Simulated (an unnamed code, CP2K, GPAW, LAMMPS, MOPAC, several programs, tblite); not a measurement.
# What cheap methods get right for KF, part 2 of 2

KF is computed with 12 methods, from the cheapest up to r2SCAN.

Several programs; a static lattice, no spin polarisation.

## 6. GFN2-xTB (tight binding, tblite 0.8.0)

Input file run.py:

```python
import json
from ase import Atoms
from ase.build import make_supercell
from ase.units import Bohr, GPa, Hartree
from tblite.interface import Calculator

atoms = Atoms(['K', 'F'],
              cell=[[0.0, 2.65896056, 2.65896056], [2.65896056, 0.0, 2.65896056], [2.65896056, 2.65896056, 0.0]],
              scaled_positions=[[0.0, 0.0, 0.0], [0.5, 0.5, 0.5]],
              pbc=True)
cluster = make_supercell(atoms, [[-2, 2, 2], [2, -2, 2], [2, 2, -2]])
calc = Calculator('GFN2-xTB', cluster.numbers, cluster.positions / Bohr, lattice=cluster.cell[:] / Bohr, periodic=cluster.pbc)
calc.set('temperature', 0.02 / Hartree)
calc.set('max-iter', 150)
res = calc.singlepoint()
levels = res.get('orbital-energies') * Hartree
nv = round(res.get('orbital-occupations').sum() / 2)
cells = len(cluster) // len(atoms)
out = {'energy_per_cell': res.get('energy') * Hartree / cells, 'homo': levels[nv - 1], 'lumo': levels[nv],
       'stress': (-res.get('virial') * Hartree / cluster.get_volume() / GPa).tolist(), 'charges': res.get('charges')[:len(atoms)].tolist(), 'electrons': 2 * nv / cells}
json.dump(out, open('results.json', 'w'))
for key, value in out.items():
    print(key, value)
```

Started as:

```sh
$ python run.py
```

Standard output:

```text
------------------------------------------------------------
  cycle        total energy    energy error   density error
------------------------------------------------------------
      1     -152.3086318310  -1.5265259E+02   3.3113239E-01
      2     -154.8170185106  -2.5083867E+00   1.7228146E-01
      3     -150.9012936011   3.9157249E+00   2.9307745E-01
      4     -151.5123945838  -6.1110098E-01   2.7680462E-01
      5     -156.5837172901  -5.0713227E+00   7.7289002E-02
      6     -156.1573240564   4.2639323E-01   1.0208279E-01
      7     -156.0709195237   8.6404533E-02   1.0545056E-01
      8     -156.9581107953  -8.8719127E-01   3.5043048E-02
      9     -156.9151367188   4.2974077E-02   3.9082558E-02
     10     -157.0143287138  -9.9191995E-02   2.2680473E-02
     11     -157.0493875633  -3.5058850E-02   1.2883482E-02
     12     -157.0611446178  -1.1757055E-02   6.3454741E-03
     13     -157.0648142639  -3.6696461E-03   1.0174056E-03
     14     -157.0646538708   1.6039316E-04   1.6592939E-03
     15     -157.0648228544  -1.6898366E-04   9.3838525E-04
     16     -157.0648975959  -7.4741482E-05   2.5580910E-04
     17     -157.0649027124  -5.1164717E-06   8.4299628E-05
     18     -157.0649033501  -6.3772703E-07   6.3773087E-06
------------------------------------------------------------

energy_per_cell -133.5610536231185
homo -13.093135325454092
lumo -11.932773939812984
stress [[17.33389874690659, 9.370731885094301e-14, 6.864290568624392e-14], [9.36798030319776e-14, 17.33389874690603, 8.121776111107459e-14], [6.858607446491359e-14, 8.115026430521399e-14, 17.33389874690527]]
charges [0.5741543070475863, -0.5741371981773058]
electrons 8.0
```

Gap 1.16 eV; pressure 17.3 GPa. The 64 atoms of the cluster fold only a few k-points onto the zone centre, so gap and energy may not be converged in the cluster's size.

Further single points at scaled volumes (the reference cell, shape and fractional coordinates held; logs not shown):

```
volume (Å³/atom)  energy (meV/atom, from the lowest)
           16.54                               506.2
           17.67                               346.1
           18.80                               212.6
           19.93                                99.2
           21.05                                 0.0
```

The lowest point lies at the end of the range, so no fit is made.

## 7. PBE/DZVP (small basis, CP2K 2026.2)

A small atomic basis brings errors of its own in gap and pressure, and the grid adds noise to the pressure.

Input file run.inp:

```
&GLOBAL
 PROJECT run
 RUN_TYPE ENERGY_FORCE
 PRINT_LEVEL LOW
&END GLOBAL
&FORCE_EVAL
 METHOD QS
 STRESS_TENSOR ANALYTICAL
 &DFT
  BASIS_SET_FILE_NAME BASIS_MOLOPT
  POTENTIAL_FILE_NAME GTH_POTENTIALS
  &QS
   EXTRAPOLATION USE_GUESS
  &END QS
  &MGRID
   CUTOFF 700
   REL_CUTOFF 50
  &END MGRID
  &XC
   &XC_FUNCTIONAL PBE
   &END XC_FUNCTIONAL
  &END XC
  &KPOINTS
   SCHEME MONKHORST-PACK 5 5 5
   SYMMETRY F
   FULL_GRID F
  &END KPOINTS
  &SCF
   ADDED_MOS 8
   EPS_SCF 1e-6
   MAX_SCF 80
   &DIAGONALIZATION
   &END DIAGONALIZATION
   &MIXING
    METHOD BROYDEN_MIXING
    ALPHA 0.3
   &END MIXING
   &SMEAR
    METHOD FERMI_DIRAC
    ELECTRONIC_TEMPERATURE [K] 232
   &END SMEAR
   &PRINT
    &ITERATION_INFO
    &END ITERATION_INFO
   &END PRINT
  &END SCF
  &PRINT
   &BAND_STRUCTURE
    FILE_NAME bands.bs
    ADDED_MOS 6
    &KPOINT_SET
     UNITS B_VECTOR
     SPECIAL_POINT 0.00000000 0.00000000 0.00000000
     NPOINTS 0
    &END KPOINT_SET
    &KPOINT_SET
     UNITS B_VECTOR
     SPECIAL_POINT 0.50000000 0.00000000 0.50000000
     NPOINTS 0
    &END KPOINT_SET
    &KPOINT_SET
     UNITS B_VECTOR
     SPECIAL_POINT 0.62500000 0.25000000 0.62500000
     NPOINTS 0
    &END KPOINT_SET
    &KPOINT_SET
     UNITS B_VECTOR
     SPECIAL_POINT 0.37500000 0.37500000 0.75000000
     NPOINTS 0
    &END KPOINT_SET
    &KPOINT_SET
     UNITS B_VECTOR
     SPECIAL_POINT 0.50000000 0.50000000 0.50000000
     NPOINTS 0
    &END KPOINT_SET
    &KPOINT_SET
     UNITS B_VECTOR
     SPECIAL_POINT 0.50000000 0.25000000 0.75000000
     NPOINTS 0
    &END KPOINT_SET
    &KPOINT_SET
     UNITS B_VECTOR
     SPECIAL_POINT 0.25000000 0.00000000 0.00000000
     NPOINTS 0
    &END KPOINT_SET
    &KPOINT_SET
     UNITS B_VECTOR
     SPECIAL_POINT 0.00000000 0.25000000 0.00000000
     NPOINTS 0
    &END KPOINT_SET
    &KPOINT_SET
     UNITS B_VECTOR
     SPECIAL_POINT 0.00000000 0.00000000 0.25000000
     NPOINTS 0
    &END KPOINT_SET
    &KPOINT_SET
     UNITS B_VECTOR
     SPECIAL_POINT 0.25000000 0.25000000 0.00000000
     NPOINTS 0
    &END KPOINT_SET
    &KPOINT_SET
     UNITS B_VECTOR
     SPECIAL_POINT 0.25000000 0.00000000 0.25000000
     NPOINTS 0
    &END KPOINT_SET
    &KPOINT_SET
     UNITS B_VECTOR
     SPECIAL_POINT 0.00000000 0.25000000 0.25000000
     NPOINTS 0
    &END KPOINT_SET
    &KPOINT_SET
     UNITS B_VECTOR
     SPECIAL_POINT 0.25000000 0.25000000 0.25000000
     NPOINTS 0
    &END KPOINT_SET
   &END BAND_STRUCTURE
  &END PRINT
 &END DFT
 &SUBSYS
  &CELL
   A 3.76033808 0.00000000 0.00000000
   B 1.88016904 3.25654830 0.00000000
   C 1.88016904 1.08551610 3.07030318
  &END CELL
  &COORD
   SCALED
   K 0.00000000 -0.00000000 -0.00000000
   F 0.50000000 0.50000000 0.50000000
  &END COORD
  &KIND K
   BASIS_SET DZVP-MOLOPT-SR-GTH
   POTENTIAL GTH-PBE
  &END KIND
  &KIND F
   BASIS_SET DZVP-MOLOPT-SR-GTH
   POTENTIAL GTH-PBE
  &END KIND
 &END SUBSYS
 &PRINT
  &STRESS_TENSOR
  &END STRESS_TENSOR
  &FORCES
  &END FORCES
 &END PRINT
&END FORCE_EVAL
```

Started as:

```sh
$ cp2k.psmp -i run.inp
```

Standard output (excerpt; [...] marks lines left out):

```text
[...]
 CP2K| version string:                                       CP2K version 2026.2
[...]
                             - Atoms:                                          2
[...]
                             - Spherical basis functions:                     27
[...]
 Number of electrons:                                                         16
[...]
     1 NoMix/Diag. 0.30E+00     2.03416274       -52.6368012432 -5.26E+01
[...]
    12 Broy./Diag. 0.30E+00     0.00000007       -52.6216032297 -3.56E-06
  *** SCF run converged in    12 steps ***
[...]
  Overlap energy of the core charge distribution:               0.00000000000000
  Self energy of the core charge distribution:               -121.43662805657317
  Core Hamiltonian energy:                                     31.73363037885828
  Hartree energy:                                              46.19267371820401
  Exchange-correlation energy:                                 -9.11127927016711
  Electronic entropic energy:                                  -0.00000000000000
  Fermi energy:                                                 0.19514290379666
  Total energy:                                               -52.62160322967799
  Total energy (extrapolated to T->0):                        -52.62160322967799
[...]
 ENERGY| Total FORCE_EVAL ( QS ) energy [hartree]            -52.621604060353462
 FORCES| Atomic forces [hartree/bohr]
 FORCES|   Atom     x               y               z               |f|
 FORCES|      1  1.42164144E-14  6.57195515E-15  3.96565889E-14   4.26373319E-14
 FORCES|      2  5.69756453E-15  1.03093821E-14  4.02788153E-14   4.19658023E-14
 FORCES| Sum     1.99139789E-14  1.68813372E-14  7.99354042E-14
 FORCES| Total atomic force                                       8.40905164E-14
 STRESS| Analytical stress tensor [bar]
 STRESS|                        x                   y                   z
 STRESS|      x        2.14680765689E+04   4.03009477412E+01   2.84970576364E+01
 STRESS|      y        4.03009477412E+01   2.14212706817E+04   1.63192668859E+01
 STRESS|      z        2.84970576364E+01   1.63192668859E+01   2.14097975516E+04
 STRESS| 1/3 Trace                                             2.14330482674E+04
 STRESS| Determinant                                           9.84574024017E+12
[...]
```

Gap 6.34 eV; pressure 2.1 GPa.

Further single points at scaled volumes (the reference cell, shape and fractional coordinates held; logs not shown):

```
volume (Å³/atom)  energy (meV/atom, from the lowest)
           16.54                                78.9
           17.67                                31.3
           18.80                                 7.0
           19.93                                 0.0
           21.05                                 4.5
```

A third-order Birch-Murnaghan fit gives V₀ = 19.99 Å³ an atom and B₀ = 29 GPa, with shape and fractional coordinates held.

## 8. PBE/single-zeta (small basis, GPAW 26.7.0)

Input file run.py:

```python
import json
from ase import Atoms
from gpaw import GPAW, PW, FermiDirac

atoms = Atoms(['K', 'F'],
              cell=[[0.0, 2.65896056, 2.65896056], [2.65896056, 0.0, 2.65896056], [2.65896056, 2.65896056, 0.0]],
              scaled_positions=[[0.0, 0.0, 0.0], [0.5, 0.5, 0.5]],
              pbc=True)
calc = GPAW(mode='lcao', basis='sz(dzp)', h=0.2, xc='PBE', kpts={'size': (6, 6, 6), 'gamma': True},
            occupations=FermiDirac(0.02), maxiter=100, legacy_gpaw=True, txt='gpaw.txt')
atoms.calc = calc
res = {'energy': atoms.get_potential_energy(force_consistent=True)}
res['electrons'] = calc.get_number_of_electrons()
res['k'] = calc.get_ibz_k_points().tolist()
res['levels'] = [calc.get_eigenvalues(kpt=i).tolist() for i in range(len(res['k']))]
points = [[0.0, 0.0, 0.0], [0.5, 0.0, 0.5], [0.625, 0.25, 0.625], [0.375, 0.375, 0.75], [0.5, 0.5, 0.5], [0.5, 0.25, 0.75]]
bands = calc.fixed_density(kpts=points, symmetry='off', txt='bands.txt')
res['points'] = [bands.get_eigenvalues(kpt=i).tolist() for i in range(len(points))]
json.dump(res, open('results.json', 'w'))
print('free energy (eV):', round(res['energy'], 5))
```

Started as:

```sh
$ python run.py
```

Standard output (excerpt; [...] marks lines left out):

```text
[...]
    cutoffs:
[...]
  Total Charge: 0.000000
[...]
Number of atoms: 2
[...]
Number of bands in calculation: 9
Number of valence electrons: 16
[...]
iter:   1    -7.653053        c
[...]
iter:   9    -6.598945c       c -5.18c
Converged after 9 iterations.
Dipole moment: (-1.720622, -1.720622, -1.720622) |e|*Ang
Energy contributions relative to reference atoms: (reference = -19096.334004)
Kinetic:        +20.380052
Potential:      -17.186884
External:        +0.000000
XC:             -10.676354
Entropy (-ST):   -0.000000
Local:           +0.884241
SIC:             +0.000000
--------------------------
Free energy:     -6.598945
Extrapolated:    -6.598945
[...]
 Kpt  Band  Eigenvalues  Occupancy
  0     6      0.82024    2.00000
  0     7      0.82956    2.00000
  0     8      6.16203    0.00000
  1     6      0.80105    2.00000
  1     7      0.80745    2.00000
  1     8      7.17843    0.00000
Fermi level: 1.63056
Gap: 5.325 eV
Transition (v -> c):
  (s=0, k=2, n=7, [0.17, 0.17, 0.17]) -> (s=0, k=0, n=8, [0.00, 0.00, 0.00])
Direct/indirect transitions are different
Direct gap: 5.332 eV
Transition at: (s=0, k=0, n=7, [0.00, 0.00, 0.00])
free energy (eV): -6.59894
```

Gap 5.32 eV.

## 9. r2SCAN (plane waves, the unnamed code)

Input file input.yaml:

```yaml
crystal:
  lattice:
    - [0.0, 2.6589605554, 2.6589605554]
    - [2.6589605554, 0.0, 2.6589605554]
    - [2.6589605554, 2.6589605554, 0.0]
  atoms:
    - { symbol: K, position: [0.0, 0.0, 0.0] }
    - { symbol: F, position: [0.5, 0.5, 0.5] }
kpoints:
  mp_grid: { grid: [8, 8, 8] }
  band_path:
    path:
      - [0.0, 0.0, 0.0]
      - [0.5, 0.0, 0.5]
      - [0.625, 0.25, 0.625]
      - [0.375, 0.375, 0.75]
      - [0.5, 0.5, 0.5]
      - [0.5, 0.25, 0.75]
    npoints: 1
hamiltonian:
  xc: r2scan
scf:
  occupations: { method: fixed }
  n_extra_bands: 4
output:
  forces: true
  stress: true
  eigenvalues: true
```

Started as:

```sh
$ dft run input.yaml --threads 2 --pin off --max-ram 2764MiB --backend cpu --events-out ev --progress --plain --runs-dir out
```

Standard output:

```text
Warning: RAYON_NUM_THREADS=2 ignored (pool sized by the plan → 2); use --threads N
scf.n_extra_bands = 4 over 8 filled bands (N_el = 16.0): the run solves 12 bands
Engine: dft, aarch64-unknown-linux-gnu
Pseudopotentials: kind: paw
Pseudopotential: K, paw, valence charge 9, recommended cutoff 500 eV (meta_gga), K.paw
Pseudopotential: F, paw, valence charge 7, recommended cutoff 500 eV (meta_gga), F.paw
Functional definition: r2SCAN
  parameter k0 = 0.174
  parameter k1 = 0.065
  parameter a1 = 4.9479
  exchange = r2scan_x(k0 = k0, k1 = k1, a1 = a1)
  correlation = r2scan_c
Crystal: 2 atoms, lattice volume = 37.598 Å³
Basis set: ecut = 500 eV, 941 PW (Γ), exchange–correlation on 120×120×120 points (64 copies of the dense FFT grid, shifted against one another)
Bands: 12, of which v1, the nominal top of the filled ones, is band 8 counted from 1 (7 counted from 0)
Symmetry: 48 space group operations
Space group: Fm-3m (ITA 225), of the structure as read, at distance tolerance 3.4e-5 Å
k-points: 29 of 512
Non-local potential: K, projectors of the file, l = 0: 3, l = 1: 2, l = 2: 2
Non-local potential: F, projectors of the file, l = 0: 2, l = 1: 2, l = 2: 1
PAW form: soft (Blöchl's): semilocal exchange-correlation on the pseudo side does not see the compensation charge
PAW frozen core: K, regenerated for the run's functional (the file was generated under x = pbe(κ = 0.804, μ = 0.2195149727645171), c = pbe(β = 0.06672455060314922))
PAW frozen core: F, regenerated for the run's functional (the file was generated under x = pbe(κ = 0.804, μ = 0.2195149727645171), c = pbe(β = 0.06672455060314922))
PAW one-centre angular grid: K, 302 points (default); XC on 160 Gauss nodes
PAW one-centre angular grid: F, 302 points (default); XC on 160 Gauss nodes
Initial density: superposition of atomic densities (neutral atoms: chi_scale 0, normalization atom), corrected by the library's trained network
Initial wavefunctions: pseudopotential atomic-orbital guess
Functional: x = r2scan, c = r2scan; τ floored in thin density (d = 2e-4 eV/Å³)
SCF iter   1: F=—  HF=-2355.152232 eV  |F-HF|=—  |Δ(HF+E_count)|=         —  Δρ=7.45e-3  dr2=1.93e-2  dr2_τ=2.76e-2  ethr=1.77e-3  ⟨swp⟩=4.3  Hψ=1891  notcnv=0  defer=46
preconditioner: auto → none  [insulator: Δε(μ)=7.220 eV  Ē_g=18.840 eV  n_scr=14 (ndim 8)  ℏωp=22.7 eV  f_vac=0.128  ε∞_Penn≈2.4]
SCF iter   2: F=—  HF=-2355.192608 eV  |F-HF|=—  |Δ(HF+E_count)|=   4.04e-2  Δρ=5.32e-3  dr2=3.85e-3  dr2_τ=8.73e-4  ethr=1.20e-4  ⟨swp⟩=3.0  Hψ=888  notcnv=0  defer=54
SCF iter   3: F=—  HF=-2355.191699 eV  |F-HF|=—  |Δ(HF+E_count)|=   9.09e-4  Δρ=1.52e-3  dr2=3.13e-4  dr2_τ=6.01e-5  ethr=2.41e-5  ⟨swp⟩=2.0  Hψ=611  notcnv=0  defer=55
SCF iter   4: F=—  HF=-2355.191668 eV  |F-HF|=—  |Δ(HF+E_count)|=   3.08e-5  Δρ=2.15e-4  dr2=4.17e-6  dr2_τ=1.75e-6  ethr=1.96e-6  ⟨swp⟩=3.0  Hψ=557  notcnv=0  defer=56
SCF iter   5: F=—  HF=-2355.191670 eV  |F-HF|=—  |Δ(HF+E_count)|=   2.01e-6  Δρ=3.47e-5  dr2=2.11e-7  dr2_τ=6.37e-8  ethr=2.61e-8  ⟨swp⟩=2.2  Hψ=571  notcnv=0  defer=1
SCF iter   6: F=-2355.191670 eV  HF=-2355.191670 eV  |F-HF|=4.75e-9  |Δ(HF+E_count)|=   1.81e-7  Δρ=5.70e-6  dr2=5.16e-9  dr2_τ=1.31e-9  ethr=6.25e-10  ⟨swp⟩=6.0  Hψ=1992  notcnv=0
SCF 1 converged in 6 iterations: F = -2355.191670 eV  dr2 = 5.16e-9
NSCF: frozen V_eff on 6 k-points
SCF converged after 6 iterations
Free energy (F): -2355.191670 eV
Harris-Foulkes:  -2355.191670 eV  (|F-HF|=4.75e-9)
Internal energy: -2355.191670 eV  (E = F + TS)
E sigma→0 (E₀):  -2355.191670 eV
Fermi energy:    1.015620 eV
--- Per-component energies (eV) ---
  E_band       = -136.933470
  E_kinetic    = 463.805987
  E_local      = -1104.782208  (includes V_loc(G=0)·N_el)
  E_nonlocal   = 85.247053
  E_hartree    = 398.912577
  E_xc         = -214.609239
  E_vxc        = -304.753065  (∫ρ·V_xc dr)
  E_paw        = -990.687596  (= ΣΔE_a)
  E_vpaw       = -94.248120  (= ΣTr[D̂ρ^β])
  E_aug_tail   = 0.000950  (compensation charges beyond the density's cutoff)
  E_vtau       = 19.972487  (kinetic-family band-sum trace: ∫τ·v_τ [+ j·A + Jᵃ·Aᵃ] dr)
  E_ewald      = -992.851619
  E_core_change = -0.227577  (= ΣΔE_core)
  E_smearing   = -0.000000  (= −TS)
  E_closure    = -0.000000  (closes the sum)
  Σ components = -2355.191670   (vs F -2355.191670, Δ=0.00e0)
--- Forces (eV/Å), atoms counted from 1 ---
  atom   1  K     -0.00000000     0.00000000    -0.00000000
  atom   2  F      0.00000000    -0.00000000     0.00000000
  max |Σ_I F_I| component: 1.35e-29 eV/Å
--- Stress (GPa, compression-positive) ---
        0.006012      -0.000000       0.000000
        0.000000       0.006012      -0.000000
       -0.000000      -0.000000       0.006012
  P = ⅓ Tr σ = 0.0060 GPa (0.060 kbar)
--- Band table (eV; the first three rows and the last of 29) ---
  k-point 0: bands = ["-25.9851", "-18.7813", "-8.4562", "-8.4562", "-8.4562", "1.0156", "1.0156", "1.0156", "7.9239", "12.5145", "12.5145", "12.5145"]
  k-point 1: bands = ["-25.9703", "-18.7950", "-8.4990", "-8.4616", "-8.4616", "0.8803", "0.9627", "0.9627", "8.3616", "12.2148", "12.7305", "12.7305"]
  k-point 2: bands = ["-25.9341", "-18.8283", "-8.6012", "-8.4744", "-8.4744", "0.5895", "0.8374", "0.8374", "9.4499", "11.8139", "13.2697", "13.2697"]
  k-point 28: bands = ["-25.8576", "-18.8331", "-8.8612", "-8.8612", "-8.5460", "0.6138", "0.8683", "0.8683", "11.4010", "11.4010", "13.2272", "15.4632"]
```

Wall time 1.6 s (2 threads of Arm Neoverse V1, shared host); peak memory 0.38 GiB.

Gap 6.91 eV; pressure 0.0 GPa.

An earlier relaxation at this level, not shown, gives 18.80 Å³ an atom.

Further single points at scaled volumes (its own cell, shape and fractional coordinates held; logs not shown):

```
volume (Å³/atom)  energy (meV/atom, from the lowest)
           17.67                                 8.5
           18.24                                 2.0
           18.80                                 0.0
           19.36                                 1.7
           19.93                                 6.6
```

A third-order Birch-Murnaghan fit gives V₀ = 18.80 Å³ an atom and B₀ = 35 GPa, with shape and fractional coordinates held.

## 10. All methods side by side

Run the same way but not shown above: PM7, PBE/SZV, coarse PBE, GLLB-SC, PBE.

Gap and time are those of the single point on the reference cell; the volume comes from each method's relaxation, or else from its energy curve; the modulus is at fixed shape. Times are rough (shared host). GLLB-SC's gap includes its derivative discontinuity.

```
           method                 kind  gap (eV)  volume (Å³/atom)  B₀ (GPa)  atoms computed  CPU time
       ffield.eim          force field         –             18.87       156               2         –
              PM6       semi-empirical     13.00                 –         –              64         –
              PM7       semi-empirical     13.69             17.75        47              64         –
GFN1-xTB (tblite)        tight binding         –                 –         –              64         –
GFN2-xTB (tblite)        tight binding      1.16                 –         –              64         –
         PBE/DZVP          small basis      6.34             19.99        29               2         –
  PBE/single-zeta          small basis      5.32                 –         –               2         –
          PBE/SZV          small basis      3.60                 –         –               2         –
       coarse PBE  low cutoff and mesh      6.21                 –         –               2    0.55 s
          GLLB-SC      model potential     12.52                 –         –               2         –
              PBE          plane waves      6.26             19.91        29               2     1.4 s
           r2SCAN          plane waves      6.91             18.80        35               2       3 s
```

## 11. Results

The summary covers parts 1 to 2.

| quantity | value |
| --- | --- |
| r2SCAN | gap 6.91 eV, 18.80 Å³/atom, B₀ 35 GPa |
| gap: nearest and farthest of the other methods | PBE/DZVP (-0.57 eV), PM7 (+6.78 eV) |
| volume: nearest and farthest of the other methods | ffield.eim (+0.4 %), PBE/DZVP (+6.3 %) |
| bulk modulus: nearest and farthest of the other methods | PBE/DZVP (-17 %), ffield.eim (+343 %) |

What this shows: For the gap, of the 8 methods compared (full PBE left aside), PBE/DZVP comes nearest to r2SCAN and PM7 is farthest. Among the 3 methods compared for the volume (full PBE left aside), ffield.eim is nearest to r2SCAN and PBE/DZVP farthest. For the bulk modulus, of the 3 methods compared (full PBE left aside), PBE/DZVP comes nearest to r2SCAN and ffield.eim is farthest. A minimal basis or a coarse cutoff and mesh shifts results by its own error, so closeness to r2SCAN can be chance. Cluster runs see only the k-points that fold onto the zone centre, so their gaps can miss the band edges. GLLB-SC is compared with its derivative discontinuity added. GFN1-xTB (tblite) ended in an unphysical state and is left out of the comparison. No volume is given for PM6, GFN2-xTB (tblite), PBE/single-zeta, PBE/SZV, coarse PBE, which can hide a larger miss. r2SCAN is a yardstick, not the truth: it usually gives gaps below the measured ones.
